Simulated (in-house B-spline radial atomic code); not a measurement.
**Og⁶¹⁺: ionisation energy by several methods**

Wanted: one ionisation energy, Og⁶¹⁺ to configuration [Kr] 4d10 4f10, up the ladder of functionals.

Program: in-house B-spline radial atomic code version 1. Level of theory: scalar-relativistic (X2C), several functionals, spin-polarised, exact exchange averaged over the configuration; spherical all-electron atom at the radial basis limit. These are calculated values, not measurements, unless marked.

## 1. The atom as given

- element: oganesson (Z = 118)
- charge: +61
- electrons: 57
- configuration: [Kr] 4d10 4f11
- nucleus: Fermi, rms radius 6.135 fm

The outer shells:

[Kr] 4d10 4f11
```
[Kr] core
4d [↑↓][↑↓][↑↓][↑↓][↑↓]
4f [↑↓][↑↓][↑↓][↑↓][↑ ][↑ ][↑ ]
```

Where spins are not typed, each open shell is filled with up spins first.

The configuration is taken from the isoelectronic series, and need not be the lowest at this charge.

## 2. LC-ωPBE, a range-separated hybrid

Input settings:

```ini
Z = 118
electrons = 57.0
configuration = [Kr] 4d10 4f11
hamiltonian = x2c
method = lc_wpbe
spin_polarised = True
nucleus = fermi
rms_radius = 6.1351936736526005
mass_number = 295
atomic_mass = 295.216178
speed_of_light = 137.035999084
exact_exchange = averaged over the configuration
```

The run is started by

```sh
> python run_scf.py task.json out
```

The settings of every run stand in task.json; they run in order.

Main fields of the result record, rounded:

```text
{
  "status": "converged",
  "scf [iteration, energy, orbital gradient]": [
    [1, -51483.8444049, 9.78],
    [2, -51686.2972351, 2.7],
    [3, -51701.0895163, 0.962],
    [4, -51703.0745361, 0.348],
    [5, -51703.3428325, 0.0976],
    [6, -51703.3678495, 0.00206],
    [7, -51703.3678567, 6.58e-06],
    [8, -51703.3678567, 1.8e-07]
  ],
  "energy [hartree]": {"total": -51703.3678567, "kinetic": 80004.4103207, "nuclear": -142185.526205, "coulomb": 11157.4293315, "exact_exchange": -12.3985847889, "xc": -667.282719214},
  "orbitals [hartree, bohr; first row names the columns]": [
    ["name", "occ", "eps", "<r>", "<r^2>", "<1/r>", "r_max"],
    ["1s up", 1.0, -8236.1229, 0.0077222, 9.3272e-05, 279.44, 0.0033359],
    ["1s down", 1.0, -8236.1234, 0.0077222, 9.3272e-05, 279.44, 0.0033359],
    ["2s up", 1.0, -1808.7455, 0.035706, 0.0015909, 71.495, 0.03037],
    ["2s down", 1.0, -1808.74, 0.035706, 0.0015909, 71.496, 0.03037],
    ["2p up", 3.0, -1358.7841, 0.037331, 0.0017406, 35.779, 0.028162],
    ["2p down", 3.0, -1358.7762, 0.037331, 0.0017405, 35.779, 0.028162],
    ["3s up", 1.0, -568.89401, 0.096303, 0.010806, 23.351, 0.089995],
    ["3s down", 1.0, -568.6997, 0.096273, 0.010799, 23.362, 0.089979],
    ["3p up", 3.0, -449.07681, 0.10646, 0.013301, 14.148, 0.098975],
    ["3p down", 3.0, -448.83279, 0.10642, 0.013291, 14.155, 0.098945],
    ["3d up", 5.0, -374.91147, 0.10058, 0.011808, 11.901, 0.083324],
    ["3d down", 5.0, -374.71023, 0.10053, 0.011796, 11.907, 0.083289],
    ["4s up", 1.0, -236.82807, 0.20341, 0.046959, 9.6933, 0.19832],
    ["4s down", 1.0, -236.4934, 0.20349, 0.046995, 9.6847, 0.19836],
    ["4p up", 3.0, -196.51317, 0.22791, 0.05917, 6.6144, 0.2227],
    ["4p down", 3.0, -196.22568, 0.22804, 0.05923, 6.6083, 0.22274],
    ["4d up", 5.0, -168.20908, 0.23495, 0.063367, 5.7044, 0.2262],
    ["4d down", 5.0, -167.92867, 0.23513, 0.063458, 5.6983, 0.22626],
    ["4f up", 7.0, -146.35829, 0.21782, 0.053893, 5.2994, 0.18647],
    ["4f down", 4.0, -146.00907, 0.21804, 0.054017, 5.2952, 0.18663]
  ],
  "sum_r [bohr^k]": {"-1": 1341.541, "1": 8.669667, "2": 1.909816},
  "ionisation_energy [hartree]": 147.64919
}
```

It took 1.1 s on 1 thread, shared host.

The run also solves the next ion with the same method; the record keeps the difference, ionisation_energy.

## 3. r2SCAN0, a global hybrid

The settings differ from step 2 so:

```diff
@@ -4,3 +4,3 @@
 hamiltonian = x2c
-method = lc_wpbe
+method = r2scan0
 spin_polarised = True
```

Result record:

```text
{
  "status": "converged",
  "iterations": 7,
  "energy [hartree]": {"total": -51696.4729181, "kinetic": 79943.4998461, "nuclear": -142125.130365, "coulomb": 11157.3059595, "exact_exchange": -164.528479026, "xc": -507.619879848},
  "orbitals [hartree, bohr; first row names the columns]": [
    ["name", "occ", "eps", "<r>"],
    ["1s up", 1.0, -8253.2963, 0.0077225],
    ["1s down", 1.0, -8253.2972, 0.0077225],
    ["2s up", 1.0, -1815.5886, 0.035702],
    ["2s down", 1.0, -1815.5825, 0.035702],
    ["2p up", 3.0, -1363.9693, 0.037334],
    ["2p down", 3.0, -1363.9578, 0.037332],
    ["3s up", 1.0, -572.27946, 0.096286],
    ["3s down", 1.0, -571.98162, 0.096241],
    ["3p up", 3.0, -451.68577, 0.10643],
    ["3p down", 3.0, -451.30261, 0.10636],
    ["3d up", 5.0, -376.83357, 0.10062],
    ["3d down", 5.0, -376.47616, 0.10053],
    ["4s up", 1.0, -238.38526, 0.20365],
    ["4s down", 1.0, -237.88945, 0.20378],
    ["4p up", 3.0, -197.77191, 0.22774],
    ["4p down", 3.0, -197.3399, 0.22794],
    ["4d up", 5.0, -169.02831, 0.23474],
    ["4d down", 5.0, -168.5604, 0.23505],
    ["4f up", 7.0, -146.8187, 0.21781],
    ["4f down", 4.0, -146.33164, 0.21811]
  ],
  "sum_r [bohr^k]": {"-1": 1340.786, "1": 8.668013, "2": 1.908533},
  "ionisation_energy [hartree]": 147.680633
}
```

It took 0.61 s on 1 thread, shared host.

Meta-GGA runs start from a PBE run whose iterations are not counted.

## 4. CAM-B3LYP, a range-separated hybrid

The settings differ from step 3 so:

```diff
@@ -4,3 +4,3 @@
 hamiltonian = x2c
-method = r2scan0
+method = camb3lyp
 spin_polarised = True
```

Result record:

```text
{
  "status": "converged",
  "iterations": 8,
  "energy [hartree]": {"total": -51703.1551246, "kinetic": 79985.3004354, "nuclear": -142167.137138, "coulomb": 11157.6226843, "exact_exchange": -129.746142519, "xc": -549.194963258},
  "orbitals [hartree, bohr; first row names the columns]": [
    ["name", "occ", "eps", "<r>"],
    ["1s up", 1.0, -8246.1304, 0.0077215],
    ["1s down", 1.0, -8246.1312, 0.0077215],
    ["2s up", 1.0, -1812.4109, 0.035704],
    ["2s down", 1.0, -1812.4028, 0.035704],
    ["2p up", 3.0, -1361.6737, 0.03733],
    ["2p down", 3.0, -1361.6619, 0.037329],
    ["3s up", 1.0, -570.58444, 0.096302],
    ["3s down", 1.0, -570.35252, 0.096269],
    ["3p up", 3.0, -450.43842, 0.10645],
    ["3p down", 3.0, -450.14279, 0.1064],
    ["3d up", 5.0, -375.99529, 0.10059],
    ["3d down", 5.0, -375.7168, 0.10052],
    ["4s up", 1.0, -237.57242, 0.2035],
    ["4s down", 1.0, -237.17608, 0.20358],
    ["4p up", 3.0, -197.1109, 0.22787],
    ["4p down", 3.0, -196.75631, 0.22801],
    ["4d up", 5.0, -168.64057, 0.23488],
    ["4d down", 5.0, -168.26445, 0.23511],
    ["4f up", 7.0, -146.64877, 0.2178],
    ["4f down", 4.0, -146.26529, 0.21803]
  ],
  "sum_r [bohr^k]": {"-1": 1341.302, "1": 8.668889, "2": 1.909412},
  "ionisation_energy [hartree]": 147.664318
}
```

It took 1.1 s on 1 thread, shared host.

## 5. All methods side by side

| method | rung | total energy (hartree) | ΔSCF (eV) | −ε highest (eV) |
| --- | --- | --- | --- | --- |
| r2SCAN0 | global hybrid | -51696.4729 | 4018.59 | 3981.89 (4f down) |
| LC-ωPBE | range-separated hybrid | -51703.3679 | 4017.74 | 3973.11 (4f down) |
| CAM-B3LYP | range-separated hybrid | -51703.1551 | 4018.15 | 3980.08 (4f down) |

For the ionisation energy the methods span 0.86 eV, from LC-ωPBE (4017.74 eV) to r2SCAN0 (4018.59 eV), which is 0.021 % of the mean. No tabulated value is at hand. Relativistic terms that a run leaves out are large in so heavy an atom.

What each method cost (CPU seconds, one thread, shared host; runs marked * also made radial tables):

| method | CPU time |
| --- | --- |
| r2SCAN0 | 0.61 s |
| LC-ωPBE | 1.1 s |
| CAM-B3LYP | 1.1 s |
